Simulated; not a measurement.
Debugging an active-space calculation of HSe (charge -1) (unnamed code's Python interface).

Script `cas_hse.py`:
```python
"""Active-space calculation on HSe(-)."""

import dft as az

GEOMETRY = """
H     0.00000    0.00000    0.00000
Se    0.00000    0.00000    1.53500
"""


def main() -> None:
    system = az.Crystal.molecule()
    for line in GEOMETRY.strip().splitlines():
        symbol, *xyz = line.split()
        system = system.atom(symbol, [float(v) for v in xyz])

    calculation = (
        system.calculation()
        .basis(gaussian="def2-SVP")
        .charge(-1)
        .correlation(active_electrons=2, active_orbitals=3)
    )
    for method in ["sc_nevpt2"]:
        data = (calculation if method is None else calculation.correlation(method)).run(nproc=4, threads=1, backend="cpu").report
        space = data["configurations"]
        state = space["states"][0]
        print(method or "casscf", f"total {data['free_energy_ev'] / 27.211386246:.6f} Ha, active-space state {state['energy']['hartree']:.6f} Ha, mean field {data['reference_energy_ev'] / 27.211386246:.6f} Ha")
        print("  determinants", state["n_determinants"], " natural occupations", [round(n, 3) for n in space["natural_occupations"]])


if __name__ == "__main__":
    main()
```

```console
$ python cas_hse.py
Traceback (most recent call last):
  File "cas_hse.py", line 32, in <module>
    main()
    ~~~~^^
  File "cas_hse.py", line 24, in main
    data = (calculation if method is None else calculation.correlation(method)).run(nproc=4, threads=1, backend="cpu").report
           ~~~~~~~~~~~~~~~~~~~~~~~~~~~~~~~~~~~~~~~~~~~~~~~~~~~~~~~~~~~~~~~~~~~~~~~~^^^^^^^^^^^^^^^^^^^^^^^^^^^^^^^^^^^
TypeError: Calculation.run() got an unexpected keyword argument 'nproc'
```

Why does it end like this?

The fault: run() has no such keyword. The change:

`cas_hse.py`
```python
"""Active-space calculation on HSe(-)."""

import dft as az

GEOMETRY = """
H     0.00000    0.00000    0.00000
Se    0.00000    0.00000    1.53500
"""


def main() -> None:
    system = az.Crystal.molecule()
    for line in GEOMETRY.strip().splitlines():
        symbol, *xyz = line.split()
        system = system.atom(symbol, [float(v) for v in xyz])

    calculation = (
        system.calculation()
        .basis(gaussian="def2-SVP")
        .charge(-1)
        .correlation(active_electrons=2, active_orbitals=3)
    )
    for method in ["sc_nevpt2"]:
        data = (calculation if method is None else calculation.correlation(method)).run(threads=1, backend="cpu").report
        space = data["configurations"]
        state = space["states"][0]
        print(method or "casscf", f"total {data['free_energy_ev'] / 27.211386246:.6f} Ha, active-space state {state['energy']['hartree']:.6f} Ha, mean field {data['reference_energy_ev'] / 27.211386246:.6f} Ha")
        print("  determinants", state["n_determinants"], " natural occupations", [round(n, 3) for n in space["natural_occupations"]])


if __name__ == "__main__":
    main()
```

The mended script runs so:

```console
$ python cas_hse.py
sc_nevpt2 total -2400.374781 Ha, active-space state -2400.155248 Ha, mean field -2400.133514 Ha
  determinants 9  natural occupations [1.965, 0.03, 0.006]
```

Caveats:
- Total energies depend on the basis set; only differences at equal settings carry meaning.
- The geometry is a force-field or estimated start, not a minimum of this method, and the basis set is short of its limit. The active space starts as a window about the frontier orbitals and is then optimised, not chosen by chemistry.
- Anions want diffuse functions, which this basis lacks.
- Wall time of the script: 2.6 s on 1 thread of Arm Neoverse N1 (shared host), peak memory 0.14 GiB.
